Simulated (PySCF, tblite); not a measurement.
**C4H8GeO3Si: geometry, infrared bands and NMR shifts**

What infrared bands and NMR shifts should C4H8GeO3Si (`C=[CH][GeH2][C@@H]1O[SiH2]OC1=O`) show?

The runs use tblite 0.8.0 and PySCF 2.14.0, with density-fitted response routines of our own; the level of theory stands in each step. All values are computed, except where a source is named. Atoms count from 0, in the outputs and in this text.

## Step 1: Starting geometry

17 atoms, charge 0, multiplicity 1; geometry from: force field or distance geometry start.

Bonds of the start (Å): C0–C1 1.33, C1–Ge2 1.93, Ge2–C3 1.94, C3–O4 1.43, O4–Si5 1.72, Si5–O6 1.70, O6–C7 1.37, C7–O8 1.26, C7–C3 1.50, C0–H9 1.09, C0–H10 1.08, C1–H11 1.10, Ge2–H12 1.55, Ge2–H13 1.55, C3–H14 1.10, Si5–H15 1.47, Si5–H16 1.47.

## Step 2: Relaxing the molecule with GFN2-xTB

Job settings and geometry (Å):

```
{"job": {"kind": "relax", "xc": "GFN2-xTB", "basis": "xTB"}, "charge": 0, "multiplicity": 1}
C     -1.679300     1.471300     0.522600
C     -1.884600     0.175200     0.711800
Ge    -1.227400    -1.131400    -0.541700
C      0.710100    -1.047700    -0.656900
O      1.247900    -1.194300     0.664100
Si     2.083400     0.275400     0.985400
O      1.899300     1.083100    -0.503400
C      1.154100     0.242600    -1.280200
O      0.860700     0.534000    -2.471000
H     -2.060700     2.192400     1.251700
H     -1.169100     1.831000    -0.359300
H     -2.412700    -0.174000     1.606700
H     -1.852500    -0.843300    -1.930900
H     -1.656800    -2.542600    -0.076900
H      1.059000    -1.894000    -1.271600
H      3.506100     0.013100     1.272500
H      1.415500     1.021000     2.067200
```

Command:

```
$ OMP_NUM_THREADS=1 python probes_run.py task.json out
```

This one command runs all jobs of the session in turn.

The log of the run:

```text
step      E/eV     max force
  0    -776.75008    4.119
  1    -777.00701    5.143
  2    -777.22117    0.877
  3    -777.26546    0.511
  4    -777.28201    0.246
  5    -777.28960    0.239
  6    -777.29685    0.238
  7    -777.30262    0.233
  8    -777.30747    0.218
  9    -777.31150    0.195
 10    -777.31508    0.180
 11    -777.31785    0.165
 12    -777.31935    0.106
 13    -777.32025    0.060
 14    -777.32107    0.080
 15    -777.32205    0.095
 16    -777.32335    0.114
 17    -777.32481    0.097
 18    -777.32606    0.081
 19    -777.32696    0.068
 20    -777.32770    0.065
 21    -777.32841    0.068
 22    -777.32911    0.080
 23    -777.32970    0.058
 24    -777.33017    0.048
 25    -777.33057    0.043
 26    -777.33091    0.045
 27    -777.33118    0.038
 28    -777.33137    0.037
 29    -777.33155    0.031
 30    -777.33174    0.033
 31    -777.33190    0.029
 32    -777.33201    0.028
 33    -777.33209    0.022
 34    -777.33218    0.025
 35    -777.33229    0.026
 36    -777.33243    0.037
 37    -777.33257    0.039
 38    -777.33270    0.024
 39    -777.33282    0.024
 40    -777.33293    0.033
 41    -777.33305    0.033
 42    -777.33317    0.034
 43    -777.33332    0.033
 44    -777.33349    0.031
 45    -777.33366    0.041
 46    -777.33384    0.050
 47    -777.33404    0.050
 48    -777.33426    0.044
 49    -777.33447    0.036
 50    -777.33462    0.033
 51    -777.33475    0.033
 52    -777.33490    0.033
 53    -777.33505    0.033
 54    -777.33519    0.032
 55    -777.33528    0.027
 56    -777.33535    0.021
 57    -777.33542    0.023
 58    -777.33552    0.030
 59    -777.33566    0.053
 60    -777.33586    0.068
 61    -777.33611    0.064
 62    -777.33636    0.039
 63    -777.33657    0.041
 64    -777.33676    0.046
 65    -777.33698    0.049
 66    -777.33725    0.046
 67    -777.33755    0.038
 68    -777.33783    0.031
 69    -777.33808    0.044
 70    -777.33833    0.041
 71    -777.33854    0.032
 72    -777.33866    0.022
 73    -777.33873    0.024
 74    -777.33882    0.024
 75    -777.33896    0.027
 76    -777.33909    0.025
 77    -777.33916    0.019
 78    -777.33921    0.020
 79    -777.33926    0.020
 80    -777.33933    0.022
 81    -777.33940    0.021
 82    -777.33946    0.018
 83    -777.33951    0.019
 84    -777.33958    0.026
 85    -777.33970    0.030
 86    -777.33985    0.026
 87    -777.33999    0.025
 88    -777.34008    0.028
 89    -777.34017    0.028
 90    -777.34031    0.029
 91    -777.34055    0.034
 92    -777.34087    0.040
 93    -777.34102    0.051
 94    -777.34125    0.065
 95    -777.34149    0.047
 96    -777.34182    0.033
 97    -777.34215    0.033
 98    -777.34240    0.035
 99    -777.34255    0.027
100    -777.34268    0.025
101    -777.34284    0.024
102    -777.34304    0.025
103    -777.34323    0.075
104    -777.34341    0.044
105    -777.34362    0.034
106    -777.34377    0.035
107    -777.34381    0.032
108    -777.34388    0.019
109    -777.34402    0.028
110    -777.34414    0.034
111    -777.34434    0.035
112    -777.34456    0.031
113    -777.34469    0.045
114    -777.34483    0.090
115    -777.34499    0.031
116    -777.34515    0.031
117    -777.34530    0.035
118    -777.34544    0.027
119    -777.34564    0.028
120    -777.34583    0.026
121    -777.34597    0.027
122    -777.34602    0.022
123    -777.34607    0.023
124    -777.34611    0.016
125    -777.34622    0.015
126    -777.34626    0.017
127    -777.34631    0.013
128    -777.34632    0.011
129    -777.34634    0.011
130    -777.34636    0.012
131    -777.34639    0.016
132    -777.34643    0.020
133    -777.34648    0.014
134    -777.34651    0.010
135    -777.34653    0.010
```

Along the way: (not every step is listed)

| step | energy from step 0 (eV) | largest force (eV/Å) |
| --- | --- | --- |
| 0 | 0.0000 | 4.1187 |
| 1 | -0.2569 | 5.1428 |
| 2 | -0.4711 | 0.8765 |
| 3 | -0.5154 | 0.5105 |
| 4 | -0.5319 | 0.2465 |
| 5 | -0.5395 | 0.2386 |
| 6 | -0.5468 | 0.2379 |
| 7 | -0.5525 | 0.2335 |
| 8 | -0.5574 | 0.2176 |
| 20 | -0.5776 | 0.0654 |
| 32 | -0.5819 | 0.0284 |
| 44 | -0.5834 | 0.0315 |
| 56 | -0.5853 | 0.0213 |
| 68 | -0.5878 | 0.0310 |
| 80 | -0.5892 | 0.0219 |
| 92 | -0.5908 | 0.0396 |
| 104 | -0.5933 | 0.0439 |
| 116 | -0.5951 | 0.0311 |
| 128 | -0.5962 | 0.0107 |
| 130 | -0.5963 | 0.0119 |
| 131 | -0.5963 | 0.0164 |
| 132 | -0.5964 | 0.0198 |
| 133 | -0.5964 | 0.0140 |
| 134 | -0.5964 | 0.0101 |
| 135 | -0.5965 | 0.0101 |

Close pairs (by a distance rule), those that changed most:

| bond | before (Å) | after (Å) | change (Å) |
| --- | --- | --- | --- |
| O4–Si5 | 1.721 | 1.631 | -0.090 |
| C7–O8 | 1.261 | 1.200 | -0.061 |
| Ge2–C3 | 1.943 | 2.002 | +0.060 |
| Ge2–H12 | 1.550 | 1.498 | -0.052 |
| Si5–O6 | 1.704 | 1.658 | -0.046 |
| Ge2–H13 | 1.547 | 1.509 | -0.037 |
| O6–C7 | 1.366 | 1.330 | -0.035 |
| C3–O4 | 1.434 | 1.403 | -0.031 |

The end geometry stands in the next job.

## Step 3: Vibrational analysis with GFN2-xTB

Job settings and geometry (Å):

```
{"job": {"kind": "ir", "xc": "GFN2-xTB", "basis": "xTB"}, "charge": 0, "multiplicity": 1}
C     -1.945705     1.567916     0.295712
C     -1.706301     0.328827     0.696199
Ge    -1.198451    -1.101853    -0.531010
C      0.798425    -1.105323    -0.679301
O      1.420595    -1.317960     0.559794
Si     2.129292     0.045498     1.107312
O      1.823102     0.946282    -0.250241
C      1.097252     0.280892    -1.144655
O      0.672464     0.767574    -2.155567
H     -2.184918     2.364627     0.984525
H     -1.908977     1.835800    -0.748989
H     -1.746062     0.087481     1.752430
H     -1.741570    -0.903405    -1.912867
H     -1.604928    -2.454047     0.002301
H      1.140657    -1.843738    -1.405878
H      3.563205    -0.134782     1.218455
H      1.384922     0.648239     2.201872
```

The log of the run:

```text
mode    cm-1     km/mol
  1      32.1      0.69
  2      36.8      0.90
  3      67.9      1.88
  4     108.4      6.70
  5     124.0      2.82
  6     150.0      1.10
  7     236.3     17.67
  8     247.5      1.36
  9     428.6     31.01
 10     452.2      7.05
 11     484.3     20.92
 12     489.7     40.55
 13     494.8     18.84
 14     515.3      6.24
 15     569.9     16.57
 16     612.3     30.14
 17     619.2     80.60
 18     637.9     14.23
 19     645.0    210.72
 20     679.6     79.80
 21     724.8    191.67
 22     786.3    210.07
 23     798.6    157.46
 24     833.3    157.66
 25     842.9     89.14
 26     921.1     14.91
 27     966.3     79.28
 28     994.5      6.49
 29    1019.4     17.30
 30    1032.0    136.69
 31    1083.9     14.70
 32    1175.0    462.76
 33    1218.5     50.62
 34    1243.3     10.01
 35    1397.1      5.30
 36    1648.1      2.09
 37    1776.4    417.88
 38    1933.6    278.32
 39    2040.5    392.06
 40    2343.4    269.15
 41    2394.7    193.72
 42    2938.0     19.08
 43    3010.4     25.83
 44    3067.2     21.31
 45    3095.1     25.70
```

The strongest bands and the atoms that carry them (share of the mass-weighted mode):

| cm⁻¹ | km/mol | atoms |
| --- | --- | --- |
| 645 | 210.7 | H13 40 %, H12 29 % |
| 786 | 210.1 | H12 48 %, H13 48 % |
| 1175 | 462.8 | C7 43 %, H14 18 %, O6 18 %, O4 12 % |
| 1776 | 417.9 | C7 63 %, O8 37 % |
| 1934 | 278.3 | H13 85 %, H12 14 % |
| 2040 | 392.1 | H12 85 %, H13 13 % |
| 2343 | 269.1 | H16 92 % |
| 2395 | 193.7 | H15 92 % |

## Step 4: Shielding tensors: PBE0/pcSseg-1

Same as in step 3 but for these lines:

```diff
@@ -1,2 +1,2 @@
-{"job": {"kind": "ir", "xc": "GFN2-xTB", "basis": "xTB"}, "charge": 0, "multiplicity": 1}
+{"job": {"kind": "nmr", "xc": "PBE0", "basis": "pcSseg-1"}, "charge": 0, "multiplicity": 1}
 C     -1.945705     1.567916     0.295712
```

Level: GIAO PBE0/pcSseg-1 NMR shielding, non-relativistic, gas phase.

The log of the run:

```text
coarse grid: 69864 points
cycle   1  E = -2748.0874552637  dE =  9.805e-01  |g| = 1.417e+00  |ddm| = 4.016e+00
cycle   2  E = -2747.5955116251  dE =  4.919e-01  |g| = 2.140e+00  |ddm| = 2.359e+00
cycle   3  E = -2748.3367053371  dE = -7.412e-01  |g| = 3.973e-01  |ddm| = 1.716e+00
cycle   4  E = -2748.3619182213  dE = -2.521e-02  |g| = 1.341e-01  |ddm| = 3.363e-01
cycle   5  E = -2748.3646981863  dE = -2.780e-03  |g| = 3.917e-02  |ddm| = 1.087e-01
cycle   6  E = -2748.3649443001  dE = -2.461e-04  |g| = 7.544e-03  |ddm| = 3.063e-02
cycle   7  E = -2748.3649533056  dE = -9.005e-06  |g| = 1.402e-03  |ddm| = 6.424e-03
final grid: 146400 points
cycle   8  E = -2748.3650305549  dE =  3.619e-07  |g| = 2.163e-03  |ddm| = 4.407e-03
cycle   9  E = -2748.3650283606  dE =  2.194e-06  |g| = 4.101e-03  |ddm| = 4.997e-03
cycle  10  E = -2748.3650314519  dE = -3.091e-06  |g| = 4.181e-04  |ddm| = 3.115e-03
cycle  11  E = -2748.3650314832  dE = -3.130e-08  |g| = 7.699e-05  |ddm| = 3.527e-04
cycle  12  E = -2748.3650314842  dE = -9.513e-10  |g| = 1.724e-05  |ddm| = 6.538e-05
converged SCF energy = -2748.3650314842

GIAO shielding tensors (ppm)
atom      isotropic    diamagn.    paramagn.     s11        s22        s33       span
  0 C       37.104     254.305    -217.201    -89.432     38.115    162.628    252.061
  1 C       51.342     260.845    -209.503    -64.168     41.444    176.749    240.917
  2 Ge    1466.176    2755.411   -1289.235   1422.964   1477.359   1498.203     75.239
  3 C      114.296     257.122    -142.826     83.838    112.503    146.548     62.710
  4 O      309.690     398.596     -88.906    261.042    299.935    368.094    107.053
  5 Si     353.541     882.035    -528.495    319.547    365.065    376.011     56.464
  6 O      120.252     400.500    -280.248    -70.454    209.505    221.706    292.160
  7 C        7.359     251.767    -244.408    -91.023     51.128     61.973    152.996
  8 O      -87.723     403.422    -491.145   -373.153   -218.394    328.379    701.531
  9 H       24.980      29.389      -4.408     21.417     24.696     28.828      7.412
 10 H       25.235      31.964      -6.729     20.424     24.461     30.820     10.397
 11 H       25.223      32.672      -7.448     23.058     24.623     27.989      4.931
 12 H       27.174      30.027      -2.854     20.830     22.106     38.586     17.756
 13 H       27.203      29.204      -2.002     21.276     21.866     38.466     17.189
 14 H       26.838      31.209      -4.371     22.211     27.224     31.077      8.866
 15 H       26.393      28.861      -2.468     22.767     23.251     33.161     10.393
 16 H       26.482      31.299      -4.816     22.565     25.269     31.612      9.047
```

Wall time 51 s (1 thread of Arm Neoverse V2, shared host); peak memory 0.95 GiB.

Shifts follow as δ = σ(reference) − σ, with reference shieldings (ppm) from runs at the same level and on the same kind of geometry: ¹H TMS 31.72, ¹³C TMS 186.9, ²⁹Si TMS 349.2, ¹⁷O H2O 336.1, ⁷³Ge GeMe4 1331. The references are single molecules in the gas phase, so shifts against H2O, NH3, PH3, H3PO4 or CFCl3 are not on the usual liquid scales and can be off by tens of ppm.

| atoms | environment | σ (ppm) | δ (ppm) |
| --- | --- | --- | --- |
| C7 | carbonyl carbon | 7.4 | 179.6 |
| C0 | terminal =CH2 carbon | 37.1 | 149.8 |
| C1 | alkene CH | 51.3 | 135.6 |
| C3 | sp3 CH bonded to Ge and O, α to a carbonyl | 114.3 | 72.6 |
| H9 | hydrogen on a terminal =CH2 carbon | 24.98 | 6.74 |
| H11 | hydrogen on an alkene CH | 25.22 | 6.49 |
| H10 | hydrogen on a terminal =CH2 carbon | 25.24 | 6.48 |
| H15 | hydrogen on a silicon bonded to 2 O, in a 5-membered ring | 26.39 | 5.32 |
| H16 | hydrogen on a silicon bonded to 2 O, in a 5-membered ring | 26.48 | 5.23 |
| H14 | hydrogen on an sp3 CH bonded to Ge and O, α to a carbonyl | 26.84 | 4.88 |
| H12 | hydrogen on a germanium bonded to 2 C | 27.17 | 4.54 |
| H13 | hydrogen on a germanium bonded to 2 C | 27.20 | 4.51 |
| Ge2 | germanium bonded to 2 C, 2 H | 1466 | -135 |
| O8 | carbonyl oxygen | -87.7 | 423.8 |
| O6 | oxygen bonded to C, Si, in a 5-membered ring | 120.3 | 215.8 |
| O4 | oxygen bonded to C, Si, in a 5-membered ring | 309.7 | 26.4 |
| Si5 | silicon bonded to 2 O, 2 H, in a 5-membered ring | 353.5 | -4.4 |

Charges from the same density, by scheme (e):

| atoms | Mulliken | IAO | Hirshfeld | ESP fit |
| --- | --- | --- | --- | --- |
| C0 | -0.10 | -0.27 | -0.07 | -0.40 |
| C1 | -0.53 | -0.40 | -0.13 | -0.16 |
| Ge2 | 0.54 | 0.64 | 0.34 | 0.23 |
| C3 | -0.23 | -0.21 | -0.04 | -0.08 |
| O4 | -0.60 | -0.65 | -0.24 | -0.46 |
| Si5 | 0.98 | 1.23 | 0.49 | 0.84 |
| O6 | -0.54 | -0.58 | -0.20 | -0.46 |
| C7 | 0.51 | 0.50 | 0.19 | 0.65 |
| O8 | -0.39 | -0.46 | -0.26 | -0.52 |

Mayer bond orders: C0–C1 1.93, C1–Ge2 0.92, Ge2–C3 0.77, C3–O4 0.84, O4–Si5 1.00, Si5–O6 0.89, O6–C7 1.03, C7–O8 1.96, C7–C3 1.00.

Ring of atoms C3, O4, Si5, O6, C7: NICS(0) -4.4, NICS(1) -2.2, NICS(1)zz -5.4 ppm (means of both faces).

## Step 5: Outcome

```
                                 quantity                                               value
strongest single infrared mode (GFN2-xTB)                               1175 cm⁻¹, 463 km/mol
             zero-point energy (GFN2-xTB)                                       67.1 kcal/mol
   ¹³C shifts against TMS (PBE0/pcSseg-1)                       179.6, 149.8, 135.6, 72.6 ppm
    ¹H shifts against TMS (PBE0/pcSseg-1)  6.74, 6.49, 6.48, 5.32, 5.23, 4.88, 4.54, 4.51 ppm
⁷³Ge shifts against GeMe4 (PBE0/pcSseg-1)                                            -135 ppm
   ¹⁷O shifts against H2O (PBE0/pcSseg-1)                              423.8, 215.8, 26.4 ppm
  ²⁹Si shifts against TMS (PBE0/pcSseg-1)                                            -4.4 ppm
```

In words: The optimisation took 135 steps and gained 0.596 eV; among the close pairs (by a distance rule), O4–Si5 changed most, from 1.721 to 1.631 Å. All 45 modes are real, so the xTB geometry is a minimum. The strongest single mode, at 1175 cm⁻¹, moves mainly C7, H14 and O6. Unscaled tight-binding wavenumbers are off by several per cent, some by more. Its intensities can rank the bands wrongly. At PBE0/pcSseg-1: The widest tensor belongs to O8: span 702 ppm, with a paramagnetic part of -491 ppm. Spin-orbit coupling is left out, which matters for shieldings and couplings at and beside the heavy atoms.
